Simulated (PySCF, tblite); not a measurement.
# C₅H₁₂FGaS: geometry, infrared bands and NMR shifts

Wanted: the infrared bands and NMR shifts of C₅H₁₂FGaS (`C[S+](C)[GaH2-][C@@H]1C[C@@H]1F`), by calculation.

Computed with tblite 0.8.0 and PySCF 2.14.0, with density-fitted response routines of our own, on a single molecule in the gas phase. Atoms are numbered from 0 throughout.

### 1 The molecule as given

20 atoms, charge 0, multiplicity 1; geometry from: force field or distance geometry start.

Bonds of the start (Å): C0–S1 1.77, S1–C2 1.79, S1–Ga3 2.22, Ga3–C4 1.99, C4–C5 1.50, C5–C6 1.52, C6–F7 1.39, C6–C4 1.53, C0–H8 1.12, C0–H9 1.09, C0–H10 1.12, C2–H11 1.09, C2–H12 1.12, C2–H13 1.10, Ga3–H14 1.62, Ga3–H15 1.61, C4–H16 1.11, C5–H17 1.10, C5–H18 1.11, C6–H19 1.10.

### 2 Geometry optimisation with GFN2-xTB

Job settings and geometry (Å):

```
{"job": {"kind": "relax", "xc": "GFN2-xTB", "basis": "xTB"}, "charge": 0, "multiplicity": 1}
C     -2.724600     1.266800    -0.678800
S     -1.658100    -0.149500    -0.694900
C     -2.538000    -1.413900     0.224400
Ga     0.280200     0.338300     0.274600
C      1.861400    -0.210300    -0.797400
C      2.973700    -0.902200    -0.060900
C      3.123300     0.561800    -0.426600
F      3.033700     1.410200     0.669000
H     -2.922200     1.482700     0.397900
H     -2.283900     2.127900    -1.190900
H     -3.673300     1.006500    -1.220300
H     -2.010200    -2.367400     0.269800
H     -3.547300    -1.483200    -0.262900
H     -2.711200    -1.010200     1.237700
H      0.385700    -0.377600     1.719400
H      0.334400     1.939700     0.453400
H      1.765600    -0.324600    -1.893600
H      2.761600    -1.164100     0.988600
H      3.694200    -1.544700    -0.618400
H      3.849700     0.824400    -1.212200
```

Run with:

```sh
$ OMP_NUM_THREADS=1 python probes_run.py task.json out
```

The driver reads the jobs from task.json and runs them one after another.

The program printed:

```text
step      E/eV     max force
  0    -705.38002    3.472
  1    -705.78653    2.566
  2    -706.10556    1.189
  3    -706.20800    0.703
  4    -706.28316    0.594
  5    -706.32504    0.498
  6    -706.36128    0.388
  7    -706.39063    0.386
  8    -706.41226    0.360
  9    -706.42356    0.249
 10    -706.43030    0.214
 11    -706.43606    0.177
 12    -706.44189    0.223
 13    -706.44858    0.249
 14    -706.45483    0.187
 15    -706.45948    0.120
 16    -706.46280    0.140
 17    -706.46541    0.142
 18    -706.46764    0.096
 19    -706.46940    0.099
 20    -706.47116    0.127
 21    -706.47379    0.146
 22    -706.47786    0.174
 23    -706.48284    0.197
 24    -706.48740    0.153
 25    -706.49079    0.122
 26    -706.49335    0.115
 27    -706.49577    0.104
 28    -706.49773    0.088
 29    -706.49923    0.090
 30    -706.50097    0.109
 31    -706.50361    0.144
 32    -706.50713    0.152
 33    -706.51058    0.134
 34    -706.51308    0.120
 35    -706.51471    0.102
 36    -706.51622    0.112
 37    -706.51822    0.116
 38    -706.52086    0.145
 39    -706.52417    0.165
 40    -706.52778    0.186
 41    -706.53091    0.144
 42    -706.53293    0.103
 43    -706.53422    0.082
 44    -706.53528    0.086
 45    -706.53619    0.068
 46    -706.53696    0.064
 47    -706.53765    0.069
 48    -706.53831    0.081
 49    -706.53895    0.077
 50    -706.53957    0.080
 51    -706.54027    0.088
 52    -706.54121    0.066
 53    -706.54227    0.101
 54    -706.54354    0.119
 55    -706.54521    0.109
 56    -706.54730    0.131
 57    -706.54965    0.113
 58    -706.55187    0.105
 59    -706.55365    0.107
 60    -706.55513    0.107
 61    -706.55647    0.093
 62    -706.55755    0.095
 63    -706.55857    0.136
 64    -706.55957    0.100
 65    -706.56068    0.058
 66    -706.56099    0.042
 67    -706.56134    0.034
 68    -706.56151    0.029
 69    -706.56165    0.029
 70    -706.56174    0.024
 71    -706.56181    0.017
 72    -706.56189    0.024
 73    -706.56198    0.028
 74    -706.56206    0.025
 75    -706.56214    0.020
 76    -706.56224    0.025
 77    -706.56237    0.030
 78    -706.56254    0.034
 79    -706.56273    0.040
 80    -706.56294    0.039
 81    -706.56320    0.043
 82    -706.56359    0.056
 83    -706.56417    0.087
 84    -706.56495    0.102
 85    -706.56575    0.080
 86    -706.56643    0.054
 87    -706.56691    0.055
 88    -706.56734    0.069
 89    -706.56787    0.067
 90    -706.56925    0.085
 91    -706.57003    0.084
 92    -706.57140    0.078
 93    -706.57261    0.077
 94    -706.57393    0.079
 95    -706.57456    0.169
 96    -706.57582    0.072
 97    -706.57646    0.057
 98    -706.57718    0.046
 99    -706.57787    0.064
100    -706.57918    0.089
101    -706.58074    0.096
102    -706.58231    0.067
103    -706.58354    0.067
104    -706.58449    0.108
105    -706.58529    0.109
106    -706.58673    0.103
107    -706.58906    0.089
108    -706.59130    0.104
109    -706.59330    0.121
110    -706.59503    0.112
111    -706.59700    0.085
112    -706.59926    0.095
113    -706.60153    0.094
114    -706.60388    0.105
115    -706.60629    0.118
116    -706.60884    0.135
117    -706.61212    0.161
118    -706.61529    0.162
119    -706.61823    0.100
120    -706.62020    0.096
121    -706.62170    0.066
122    -706.62237    0.054
123    -706.62276    0.047
124    -706.62303    0.043
125    -706.62327    0.038
126    -706.62350    0.034
127    -706.62376    0.030
128    -706.62399    0.042
129    -706.62420    0.036
130    -706.62441    0.033
131    -706.62466    0.037
132    -706.62496    0.039
133    -706.62528    0.050
134    -706.62558    0.048
135    -706.62588    0.041
136    -706.62616    0.037
137    -706.62643    0.044
138    -706.62668    0.035
139    -706.62698    0.027
140    -706.62718    0.027
141    -706.62739    0.027
142    -706.62753    0.025
143    -706.62764    0.020
144    -706.62772    0.023
145    -706.62781    0.021
146    -706.62790    0.018
147    -706.62799    0.021
148    -706.62808    0.020
149    -706.62818    0.025
150    -706.62827    0.020
151    -706.62835    0.017
152    -706.62842    0.019
153    -706.62850    0.023
154    -706.62861    0.022
155    -706.62875    0.021
156    -706.62889    0.027
157    -706.62903    0.031
158    -706.62917    0.027
159    -706.62933    0.026
160    -706.62947    0.020
161    -706.62957    0.012
162    -706.62961    0.011
163    -706.62964    0.009
```

Along the way: (not every step is listed)

```tsv
step	energy from step 0 (eV)	largest force (eV/Å)
0	0.0000	3.4721
1	-0.4065	2.5661
2	-0.7255	1.1890
3	-0.8280	0.7030
4	-0.9031	0.5939
5	-0.9450	0.4978
6	-0.9813	0.3883
7	-1.0106	0.3860
8	-1.0322	0.3597
23	-1.1028	0.1968
38	-1.1408	0.1452
53	-1.1623	0.1015
68	-1.1815	0.0291
83	-1.1842	0.0870
98	-1.1972	0.0459
113	-1.2215	0.0935
128	-1.2440	0.0419
143	-1.2476	0.0204
158	-1.2492	0.0274
159	-1.2493	0.0263
160	-1.2495	0.0195
161	-1.2495	0.0124
162	-1.2496	0.0109
163	-1.2496	0.0088
```

Close pairs (by a distance rule), those that changed most:

```tsv
bond	before (Å)	after (Å)	change (Å)
S1–Ga3	2.221	2.566	+0.344
Ga3–H15	1.612	1.548	-0.064
Ga3–H14	1.616	1.567	-0.049
C0–S1	1.773	1.813	+0.040
C2–H12	1.123	1.086	-0.037
C0–H10	1.123	1.086	-0.037
C5–C6	1.516	1.480	-0.036
C4–C6	1.525	1.490	-0.036
```

The end geometry stands in the next job.

### 3 Harmonic vibrations with GFN2-xTB

Job settings and geometry (Å):

```
{"job": {"kind": "ir", "xc": "GFN2-xTB", "basis": "xTB"}, "charge": 0, "multiplicity": 1}
C     -2.849152     1.190419    -0.165288
S     -1.784735     0.153185    -1.203990
C     -1.802199    -1.379162    -0.234426
Ga     0.397558     0.998091    -0.152032
C      1.735530    -0.313862    -0.912921
C      2.377826    -1.065654     0.236489
C      2.951738     0.214740    -0.234515
F      2.633682     1.327823     0.576100
H     -2.363593     1.378707     0.793435
H     -2.991498     2.126283    -0.698449
H     -3.803314     0.690269    -0.028901
H     -1.109653    -2.063797    -0.717036
H     -2.805422    -1.794181    -0.242914
H     -1.471925    -1.174155     0.783480
H     -0.046427     0.683805     1.317034
H      0.261407     2.460141    -0.643663
H      1.893995    -0.740591    -1.899681
H      1.881498    -1.041599     1.202439
H      2.943707    -1.967841     0.045706
H      3.945827     0.328058    -0.643296
```

The program printed:

```text
mode    cm-1     km/mol
  1      32.2      2.37
  2      57.2      0.12
  3      69.3      0.65
  4     108.4      0.05
  5     129.0      0.88
  6     144.4      0.08
  7     146.6      0.93
  8     175.0     17.43
  9     199.0      3.07
 10     215.0     57.06
 11     258.6      0.31
 12     355.0      5.08
 13     399.7     38.47
 14     442.3     92.53
 15     537.4     70.73
 16     572.1     96.02
 17     649.7    342.16
 18     708.5      7.72
 19     710.0    196.80
 20     743.0     64.78
 21     796.6    102.99
 22     849.5      3.81
 23     892.5      1.84
 24     916.5     13.33
 25     931.5      0.30
 26     958.8     21.64
 27     965.7      5.58
 28    1005.0     20.28
 29    1015.3     44.00
 30    1041.2      4.84
 31    1062.8     13.35
 32    1092.6     10.50
 33    1171.2      1.66
 34    1209.1      7.22
 35    1311.1      0.53
 36    1316.2      2.06
 37    1327.9     29.92
 38    1420.5      8.88
 39    1428.7      8.52
 40    1431.4      4.02
 41    1437.9     18.69
 42    1439.5      5.74
 43    1605.5    302.94
 44    1719.6    422.77
 45    2963.0      1.51
 46    2979.8      1.64
 47    2990.3     53.75
 48    2997.9      7.42
 49    3035.3      2.10
 50    3037.0      0.78
 51    3042.8      4.86
 52    3047.8      7.97
 53    3048.4     20.37
 54    3059.8     63.65
```

Which atoms move in the most intense modes:

```tsv
cm⁻¹	km/mol	atoms
442	92.5	H15 39 %, H14 22 %
537	70.7	H15 81 %, H14 16 %
572	96.0	C4 50 %
650	342.2	H14 78 %, H15 16 %
710	196.8	H14 52 %, H15 30 %
797	103.0	F7 34 %, C6 25 %, H18 15 %
1606	302.9	H14 95 %
1720	422.8	H15 96 %
```

### 4 NMR shieldings: PBE0/pcSseg-1

Same as in step 3 but for these lines:

```diff
@@ -1,2 +1,2 @@
-{"job": {"kind": "ir", "xc": "GFN2-xTB", "basis": "xTB"}, "charge": 0, "multiplicity": 1}
+{"job": {"kind": "nmr", "xc": "PBE0", "basis": "pcSseg-1"}, "charge": 0, "multiplicity": 1}
 C     -2.849152     1.190419    -0.165288
```

Method: GIAO PBE0/pcSseg-1 NMR shielding, non-relativistic, gas phase.

The program printed:

```text
coarse grid: 74600 points
cycle   1  E = -2619.4989729216  dE =  2.446e-01  |g| = 1.040e+00  |ddm| = 4.014e+00
cycle   2  E = -2619.4447499547  dE =  5.422e-02  |g| = 1.215e+00  |ddm| = 1.192e+00
cycle   3  E = -2619.6039966285  dE = -1.592e-01  |g| = 1.038e-01  |ddm| = 7.223e-01
cycle   4  E = -2619.6054042826  dE = -1.408e-03  |g| = 4.790e-02  |ddm| = 9.397e-02
cycle   5  E = -2619.6057340176  dE = -3.297e-04  |g| = 9.146e-03  |ddm| = 3.319e-02
cycle   6  E = -2619.6057500006  dE = -1.598e-05  |g| = 2.024e-03  |ddm| = 1.101e-02
cycle   7  E = -2619.6057509603  dE = -9.596e-07  |g| = 6.151e-04  |ddm| = 2.729e-03
final grid: 157144 points
cycle   8  E = -2619.6058306153  dE = -4.007e-08  |g| = 8.243e-04  |ddm| = 2.594e-03
cycle   9  E = -2619.6058304473  dE =  1.681e-07  |g| = 1.158e-03  |ddm| = 1.801e-03
cycle  10  E = -2619.6058307867  dE = -3.395e-07  |g| = 5.001e-05  |ddm| = 1.076e-03
cycle  11  E = -2619.6058307873  dE = -5.762e-10  |g| = 1.586e-05  |ddm| = 5.963e-05
converged SCF energy = -2619.6058307873

GIAO shielding tensors (ppm)
atom      isotropic    diamagn.    paramagn.     s11        s22        s33       span
  0 C      161.531     252.103     -90.572    145.888    150.439    188.266     42.378
  1 S      597.378    1059.070    -461.691    460.591    582.744    748.800    288.209
  2 C      159.572     253.173     -93.601    143.554    148.331    186.830     43.275
  3 Ga    1444.537    2637.895   -1193.358   1349.409   1449.083   1535.117    185.708
  4 C      179.907     248.419     -68.512    137.133    176.053    226.535     89.402
  5 C      170.664     252.064     -81.400    145.087    156.080    210.824     65.738
  6 C      104.400     253.438    -149.038     37.576     71.776    203.847    166.271
  7 F      376.734     478.016    -101.282    282.665    403.334    444.204    161.539
  8 H       29.261      30.584      -1.322     23.445     30.041     34.298     10.853
  9 H       29.495      29.366       0.128     24.618     25.924     37.943     13.325
 10 H       29.802      28.626       1.175     24.267     26.817     38.322     14.055
 11 H       29.177      31.851      -2.674     23.854     27.715     35.963     12.109
 12 H       29.555      29.707      -0.151     23.635     26.784     38.247     14.612
 13 H       29.201      31.874      -2.673     24.407     29.387     33.808      9.401
 14 H       27.739      30.511      -2.772     21.195     25.940     36.081     14.887
 15 H       27.021      30.213      -3.191     19.145     24.166     37.752     18.607
 16 H       31.461      32.112      -0.651     25.133     27.267     41.983     16.850
 17 H       30.512      30.976      -0.464     24.330     30.316     36.889     12.558
 18 H       30.911      29.824       1.087     25.168     26.212     41.352     16.185
 19 H       26.524      30.877      -4.353     21.355     25.155     33.061     11.706
```

Run time: 67 s. Hardware: 1 thread of Arm Neoverse V2, shared host; peak memory 0.96 GiB.

The references, computed at this level on geometries of the same kind, shield at (ppm): 1H TMS 31.72, 13C TMS 186.9, 19F CFCl3 170.9, 33S CS2 504. Their shielding less the atom's gives the shift. The references are single molecules in the gas phase, so shifts against H2O, NH3, PH3, H3PO4 or CFCl3 are not on the usual liquid scales and can be off by tens of ppm. Atoms listed in one row are averaged.

```tsv
atoms	environment	σ (ppm)	δ (ppm)
C6	three-membered-ring carbon bearing a halogen	104.4	82.5
C2	methyl carbon bonded to S	159.6	27.4
C0	methyl carbon bonded to S	161.5	25.4
C5	three-membered-ring carbon	170.7	16.3
C4	three-membered-ring carbon	179.9	7.0
H19	hydrogen on a three-membered-ring carbon bearing a halogen	26.52	5.19
H15	hydrogen on a Ga bonded to C, S	27.02	4.70
H14	hydrogen on a Ga bonded to C, S	27.74	3.98
H11, H12, H13	hydrogen on a methyl carbon bonded to S	29.31	2.41
H8, H9, H10	hydrogen on a methyl carbon bonded to S	29.52	2.20
H17	hydrogen on a three-membered-ring carbon	30.51	1.21
H18	hydrogen on a three-membered-ring carbon	30.91	0.81
H16	hydrogen on a three-membered-ring carbon	31.46	0.26
S1	sulfur bonded to 2 C, Ga	597	-94
Ga3	Ga bonded to C, S, 2 H	1445	–
F7	fluorine on an sp3 carbon	376.7	-205.8
```

Charges from the same density, by scheme (e):

```tsv
atoms	Mulliken	IAO	Hirshfeld	ESP fit
C0	-0.36	-0.50	-0.11	-0.48
S1	-0.09	0.28	0.13	-0.02
C2	-0.36	-0.50	-0.11	-0.52
Ga3	0.49	0.33	0.24	0.41
C4	-0.58	-0.43	-0.19	-0.35
C5	-0.19	-0.30	-0.11	-0.27
C6	0.17	0.14	0.03	0.00
F7	-0.34	-0.29	-0.08	-0.16
```

Mayer bond orders: C0–S1 0.97, S1–C2 0.97, S1–Ga3 0.30, Ga3–C4 0.65, C4–C5 0.92, C5–C6 0.98, C6–F7 0.80, C6–C4 0.95.

Ring of atoms C4, C5, C6: NICS(0) -40.2, NICS(1) -8.4, NICS(1)zz -21.5 ppm (means of both faces; NICS(1) differs between them: -10.1 and -6.7).

The two faces differ (NICS(1)zz -26.3 and -16.7 ppm).

In rings of three or four atoms NICS is ruled by the nearby σ bonds, so it says little on aromaticity.

### 5 Outcome

| quantity | value |
| --- | --- |
| strongest single infrared mode (GFN2-xTB) | 1720 cm⁻¹, 423 km/mol |
| zero-point energy (GFN2-xTB) | 93.2 kcal/mol |
| 13C shifts against TMS (PBE0/pcSseg-1) | 82.5, 27.4, 25.4, 16.3, 7.0 ppm |
| 1H shifts against TMS (PBE0/pcSseg-1, means over atoms taken as alike) | 5.19, 4.70, 3.98, 2.41, 2.20, 1.21, 0.81, 0.26 ppm |
| 33S shifts against CS2 (PBE0/pcSseg-1) | -94 ppm |
| 19F shifts against CFCl3 (PBE0/pcSseg-1) | -205.8 ppm |
| shieldings of Ga (PBE0/pcSseg-1) | Ga3 1444.5 ppm |

**Reading.** Relaxing lowered the energy by 1.250 eV in 163 steps; the close pair that moved most is S1–Ga3, from 2.221 to 2.566 Å. All 54 modes are real, so the xTB geometry is a minimum. The strongest single mode, at 1720 cm⁻¹, moves mainly H15. Unscaled tight-binding wavenumbers are off by several per cent, some by more. Its intensities can rank the bands wrongly. C6 (three-membered-ring carbon bearing a halogen) lies farthest downfield among carbon, at 82.5 ppm; pulled downfield by the heteroatom. The most deshielded hydrogen is H19 (hydrogen on a three-membered-ring carbon bearing a halogen), at 5.19 ppm: its carbon carries F, hence the downfield position. At PBE0/pcSseg-1: The widest tensor belongs to S1: span 288 ppm, with a paramagnetic part of -462 ppm. Spin-orbit coupling is left out, which matters for shieldings and couplings at and beside the heavy atoms.
